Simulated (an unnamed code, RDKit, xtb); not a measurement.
# C4H4BN: ranking a sample of isomers, part 2 of 2

Which of a sample of isomers of C4H4BN is the most stable in the gas at 298.15 K, and what are its properties? The sample is small against all isomers, and the most stable one of this formula need not be in it.

xtb, the unnamed code and PySCF; isolated molecules. Earlier steps stand in the parts before.

## Step 7: Harmonic analysis of the finalists

The lowest few in one piece go on as finalists. Harmonic vibrations at B3LYP-D3(BJ)/def2-SVP test each finalist and give the zero-point energy and the thermal terms. The first, c773a:

File input.yaml:

```yaml
crystal:
  periodic: [false, false, false]
  atoms:
    - {symbol: C, position_ang: [0.030794, 1.728055, -1.010137]}
    - {symbol: C, position_ang: [0.095016, 0.906265, -1.912481]}
    - {symbol: C, position_ang: [0.174458, -0.080640, -2.984960]}
    - {symbol: C, position_ang: [-0.194093, 0.435388, -4.312599]}
    - {symbol: B, position_ang: [-0.047686, 2.738790, 0.103393]}
    - {symbol: "N", position_ang: [-0.482366, 0.832701, -5.360392]}
    - {symbol: H, position_ang: [-0.386634, 3.870233, -0.132681]}
    - {symbol: H, position_ang: [0.228629, 2.415732, 1.230910]}
    - {symbol: H, position_ang: [1.200009, -0.488980, -3.037712]}
    - {symbol: H, position_ang: [-0.477928, -0.940434, -2.747322]}
basis:
  gaussian: {orbitals: def2-SVP}
scf: {lower_state_search: off}
phonons: {}
hamiltonian: {xc: {name: B3LYP}, dispersion: d3bj}
```

Run with:

```sh
$ dft run input.yaml --threads 2 --pin off --max-ram 5220MiB --events-out events.jsonl --progress --plain --runs-dir runs
```

Standard output, shortened:

```text
Warning: RAYON_NUM_THREADS=2 ignored (pool sized by the plan → 2); use --threads N
Functional definition: B3LYP
  name "B3LYP"
[...]
1202 factors; integrals over basis functions are off by at most 3.8e-4 eV
[...]
mean field -6371.95009130 eV, -234.1648467925 hartree, gradient 6.6e-6 eV, S^2 0.000000; 0 other end points of the search recorded, 0 dependent functions left out
[...]
reference -6371.95036841 eV, -234.1648569762 hartree; 20, 20 occupied and 84, 84 virtual orbitals, 1202 factors
[...]
1202 factors; integrals over basis functions are off by at most 3.8e-4 eV
mean field -6371.95007302 eV, -234.1648461206 hartree, gradient 1.2e-6 eV, S^2 0.000000; 0 other end points of the search recorded, 0 dependent functions left out
[...]
reference -6371.95035013 eV, -234.1648563042 hartree; 20, 20 occupied and 84, 84 virtual orbitals, 1202 factors
[...]
1202 factors; integrals over basis functions are off by at most 3.8e-4 eV
[...]
Atom 3 at    -0.194093     0.435388    -4.312599 Å, force     0.000370     0.000218     0.001404 eV/Å
Atom 4 at    -0.047686     2.738790     0.103393 Å, force    -0.000026     0.000036     0.000391 eV/Å
Atom 5 at    -0.482366     0.832701    -5.360392 Å, force    -0.000419     0.000478    -0.001565 eV/Å
Atom 6 at    -0.386634     3.870233    -0.132681 Å, force    -0.000154    -0.000010    -0.000035 eV/Å
Atom 7 at     0.228629     2.415732     1.230910 Å, force     0.000182     0.000081    -0.000073 eV/Å
Atom 8 at     1.200009    -0.488980    -3.037712 Å, force     0.000263    -0.000388    -0.000012 eV/Å
Atom 9 at    -0.477928    -0.940434    -2.747322 Å, force     0.000392     0.000497    -0.000070 eV/Å
Dipole moment:     0.199383    -0.449191     0.453609 e Å
Vibrations: 89.49 95.74 172.48 236.43 347.09 378.13 418.89 539.62 771.08 864.13 905.56 938.22 992.16 1127.28 1219.51 1240.35 1333.33 1394.63 2278.20 2393.99 2582.68 2671.48 3026.61 3068.36 cm⁻¹, zero-point energy 1.803068 eV
Checks for a lower state left out: stability, starts, cluster_reference, orbital_swaps, neighbouring_geometries, increment
```

Wall time 74 s (2 threads of Intel Xeon 6975P-C (Granite Rapids), shared host); peak memory 0.2 GiB.

## Step 8: Thermal terms of the finalists

At 298.15 K and 1 atm, ideal gas, rigid rotor and harmonic oscillator:

| label | SMILES | spin | point group | lowest mode (cm⁻¹) | zero-point (kcal/mol) | G − E (kcal/mol) |
| --- | --- | --- | --- | --- | --- | --- |
| c773a | BC#CCC#N | singlet | Cs | 89 | 41.6 | 22.2 |
| c480a | BCC#CC#N | singlet | Cs | 50 | 41.1 | 21.5 |
| c321a | B[C@@H](C#C)C#N | singlet | C1 | 93 | 41.3 | 22.0 |

Chiral structures get −RT ln 2 for their mirror image.

## Step 9: The final energy

Single points at CCSD(T)/def2-SVP + MP2/def2-TZVPP - MP2/def2-SVP on the refined geometries decide the order.

c773a, CCSD(T)/def2-SVP:

input.yaml: that of step 7 with these lines changed.

```diff
@@ -8,3 +8,3 @@
     - {symbol: B, position_ang: [-0.047686, 2.738790, 0.103393]}
-    - {symbol: "N", position_ang: [-0.482366, 0.832701, -5.360392]}
+    - {symbol: N, position_ang: [-0.482366, 0.832701, -5.360392]}
     - {symbol: H, position_ang: [-0.386634, 3.870233, -0.132681]}
@@ -14,5 +14,6 @@
 basis:
-  gaussian: {orbitals: def2-SVP}
-scf: {lower_state_search: off}
-phonons: {}
-hamiltonian: {xc: {name: B3LYP}, dispersion: d3bj}
+  gaussian:
+    orbitals: def2-SVP
+correlation:
+  method: ccsd_t
+  frozen_orbitals: {C: 1, B: 1, "N": 1, H: 0}
```

Run with:

```sh
$ dft run input.yaml --threads 2 --pin off --max-ram 5220MiB --events-out events.jsonl --progress --plain --runs-dir runs
```

Standard output, shortened:

```text
Warning: RAYON_NUM_THREADS=2 ignored (pool sized by the plan → 2); use --threads N
Functional definition: HF
  name "HF"
[...]
1079 factors; integrals over basis functions are off by at most 9.9e-4 eV
[...]
mean field -6331.45510065 eV, -232.6766833344 hartree, gradient 1.1e-6 eV, S^2 0.000000; 0 other end points of the search recorded, 0 dependent functions left out
6 core orbitals not correlated: weight in the atoms' cores, before any rotation towards them, 1.000 or more for the frozen orbitals, at most 0.000 for the correlated occupied ones
reference -6331.45510065 eV, -232.6766833344 hartree; 14, 14 occupied and 84, 84 virtual orbitals, 1079 factors
second order -20.09589960 eV of doubles, -0.00000000 eV of singles
cycle   1  -20.22042964 eV  change   -1.2e-1 eV  update   1.3e-1
[...]
cycle  10  -21.10424451 eV  change    3.3e-5 eV  update   1.7e-5
perturbative correction -0.89278198 eV, -0.0328091328 hartree
Total energy: -6353.45212714 eV, -233.4850591480 hartree
```

Wall time 5.4 s (2 threads of Intel Xeon 6975P-C (Granite Rapids), shared host); peak memory 0.51 GiB.

## Step 10: c773a at MP2/def2-TZVPP

input.yaml: that of step 9 with these lines changed.

```diff
@@ -8,3 +8,3 @@
     - {symbol: B, position_ang: [-0.047686, 2.738790, 0.103393]}
-    - {symbol: N, position_ang: [-0.482366, 0.832701, -5.360392]}
+    - {symbol: "N", position_ang: [-0.482366, 0.832701, -5.360392]}
     - {symbol: H, position_ang: [-0.386634, 3.870233, -0.132681]}
@@ -14,6 +14,3 @@
 basis:
-  gaussian:
-    orbitals: def2-SVP
-correlation:
-  method: ccsd_t
-  frozen_orbitals: {C: 1, B: 1, "N": 1, H: 0}
+  gaussian: {orbitals: def2-TZVPP}
+correlation: {method: mp2, frozen_orbitals: {C: 1, B: 1, "N": 1, H: 0}}
```

Run with:

```sh
$ dft run input.yaml --threads 2 --pin off --max-ram 5220MiB --events-out events.jsonl --progress --plain --runs-dir runs
```

Standard output:

```text
Warning: RAYON_NUM_THREADS=2 ignored (pool sized by the plan → 2); use --threads N
[... 2 set-up lines as earlier in the session ...]
  exchange = exact_x
  correlation = 0
1469 factors; integrals over basis functions are off by at most 1.0e-3 eV
mean field evaluation 1: about -6333.7549 eV, gradient 4.0e1 eV
mean field evaluation 2: about -6334.1261 eV, gradient 4.0e1 eV
mean field evaluation 4: about -6338.4653 eV, gradient 6.7e0 eV
mean field evaluation 8: about -6338.6220 eV, gradient 4.9e-1 eV
mean field evaluation 16: about -6338.6232 eV, gradient 2.8e-6 eV
mean field -6338.62317147 eV, -232.9401050785 hartree, gradient 2.8e-6 eV, S^2 0.000000; 0 other end points of the search recorded, 0 dependent functions left out
6 core orbitals not correlated: weight in the atoms' cores, before any rotation towards them, 1.000 or more for the frozen orbitals, at most 0.000 for the correlated occupied ones
reference -6338.62317147 eV, -232.9401050785 hartree; 14, 14 occupied and 222, 222 virtual orbitals, 1469 factors
second order -24.27216385 eV of doubles, -0.00000000 eV of singles
Total energy: -6362.89533532 eV, -233.8320906476 hartree
```

Run time: 4.5 s. Hardware: 2 threads of Intel Xeon 6975P-C (Granite Rapids), shared host; peak memory 0.54 GiB.

## Step 11: c480a at CCSD(T)/def2-SVP

File input.yaml:

```yaml
crystal:
  periodic: [false, false, false]
  atoms:
    - {symbol: C, position_ang: [0.848789, 0.815151, -1.439166]}
    - {symbol: C, position_ang: [0.012141, 0.933578, -2.618093]}
    - {symbol: C, position_ang: [-0.707324, 1.048472, -3.593282]}
    - {symbol: C, position_ang: [-1.515511, 1.173938, -4.698913]}
    - {symbol: B, position_ang: [0.382718, 1.565567, -0.134097]}
    - {symbol: "N", position_ang: [-2.198948, 1.279045, -5.636638]}
    - {symbol: H, position_ang: [-0.624906, 2.221238, -0.098357]}
    - {symbol: H, position_ang: [1.078056, 1.462597, 0.844751]}
    - {symbol: H, position_ang: [0.989165, -0.251391, -1.166897]}
    - {symbol: H, position_ang: [1.880368, 1.161184, -1.657647]}
basis:
  gaussian: {orbitals: def2-SVP}
correlation: {method: ccsd_t, frozen_orbitals: {C: 1, B: 1, "N": 1, H: 0}}
```

Run with:

```sh
$ dft run input.yaml --threads 2 --pin off --max-ram 5220MiB --events-out events.jsonl --progress --plain --runs-dir runs
```

Standard output, shortened:

```text
Warning: RAYON_NUM_THREADS=2 ignored (pool sized by the plan → 2); use --threads N
[... 2 set-up lines as earlier in the session ...]
[...]
1079 factors; integrals over basis functions are off by at most 1.0e-3 eV
[...]
mean field -6331.10980069 eV, -232.6639937951 hartree, gradient 1.0e-6 eV, S^2 0.000000; 0 other end points of the search recorded, 0 dependent functions left out; unrestricted orbitals would lower it
6 core orbitals not correlated: weight in the atoms' cores, before any rotation towards them, 1.000 or more for the frozen orbitals, at most 0.000 for the correlated occupied ones
reference -6331.10980069 eV, -232.6639937951 hartree; 14, 14 occupied and 84, 84 virtual orbitals, 1079 factors
second order -20.27218138 eV of doubles, -0.00000000 eV of singles
cycle   1  -20.27352083 eV  change   -1.3e-3 eV  update   1.3e-1
[...]
cycle  11  -21.17827416 eV  change    1.1e-5 eV  update   7.1e-6
perturbative correction -0.91821950 eV, -0.0337439441 hartree
Total energy: -6353.20629435 eV, -233.4760249594 hartree
```

Run time: 6 s. Hardware: 2 threads of Intel Xeon 6975P-C (Granite Rapids), shared host; peak memory 0.51 GiB.

For c480a the log finds that unrestricted Hartree-Fock orbitals lie lower, a sign to watch the closed-shell reference there.

## Step 12: Putting it together

Energies in kcal/mol from c773a; G adds the thermal terms to the CCSD(T)/def2-SVP + MP2/def2-TZVPP - MP2/def2-SVP energy. The columns left of the relaxed level are at the tight-binding geometries.

| label | SMILES | spin | GFN2-xTB | HF/STO-3G | r2SCAN-D4/def2-SVP | B3LYP-D3(BJ)/def2-SVP | HF/def2-SVP | MP2/def2-SVP | CCSD(T)/def2-SVP + MP2/def2-TZVPP - MP2/def2-SVP | G | share at equilibrium | T1 |
| --- | --- | --- | --- | --- | --- | --- | --- | --- | --- | --- | --- | --- |
| c773a | BC#CCC#N | singlet | 0.0 | 0.0 | 0.0 | 0.0 | 0.0 | 0.0 | 0.0 | 0.0 | 100.0 % | 0.014 |
| c480a | BCC#CC#N | singlet | 3.9 | 4.5 | 1.3 | 3.6 | 8.0 | 3.9 | 6.1 | 5.4 | < 0.1 % | 0.014 |
| c321a | B[C@@H](C#C)C#N | singlet | 11.9 | 15.5 | 16.0 | 13.8 | 16.3 | 11.4 | 11.2 | 11.1 | < 0.1 % | 0.013 |

Lowest found: c773a, `BC#CCC#N`, a singlet of point group Cs. Bond lengths: C1–C2 1.222 Å, C2–C3 1.460 Å, C3–C4 1.471 Å, C1–B5 1.506 Å, C4–N6 1.157 Å, B5–H7 1.204 Å, B5–H8 1.205 Å, C3–H9 1.105 Å, C3–H10 1.105 Å. Some angles: C1–C2–C3 179.7°, C2–C1–B5 179.9°, C2–C3–C4 114.3°, C3–C4–N6 179.5°, C2–C3–H9 109.6°, C2–C3–H10 109.6°, C4–C3–H9 108.6°, C4–C3–H10 108.6°, C1–B5–H7 120.0°, C1–B5–H8 120.0°.

```xyz
10

C     0.0308    1.7281   -1.0101
C     0.0950    0.9063   -1.9125
C     0.1745   -0.0806   -2.9850
C    -0.1941    0.4354   -4.3126
B    -0.0477    2.7388    0.1034
N    -0.4824    0.8327   -5.3604
H    -0.3866    3.8702   -0.1327
H     0.2286    2.4157    1.2309
H     1.2000   -0.4890   -3.0377
H    -0.4779   -0.9404   -2.7473
```

## Step 13: Results

This closing draws on all 2 parts.

| quantity | value |
| --- | --- |
| lowest structure found | BC#CCC#N, singlet, Cs |
| next finalist | BCC#CC#N, singlet, 5.4 kcal/mol higher in G |
| share at equilibrium, among the finalists | 100.0 % |
| funnel | 3 starts, 3 minima at GFN2-xTB, 6 screening runs, 3 relaxed, 3 ranked |
| harmonic wavenumbers, lowest and highest (B3LYP-D3(BJ)/def2-SVP) | 89 and 3068 cm⁻¹ |
| rotational constants, same geometry | 0.4551, 0.0521, 0.04716 cm⁻¹ |

**Reading.** `BC#CCC#N` comes out lowest. Among the finalists first place is clear (5.4 kcal/mol); structures outside the list aren't covered. GFN2-xTB, HF/STO-3G, r2SCAN-D4/def2-SVP, B3LYP-D3(BJ)/def2-SVP, HF/def2-SVP and MP2/def2-SVP already put its bonding pattern lowest among the structures in one piece. Lowest found is not proven lowest: the search is finite, and each finalist counts with one conformer. Patterns outside the rules of the enumeration were met only by chance.
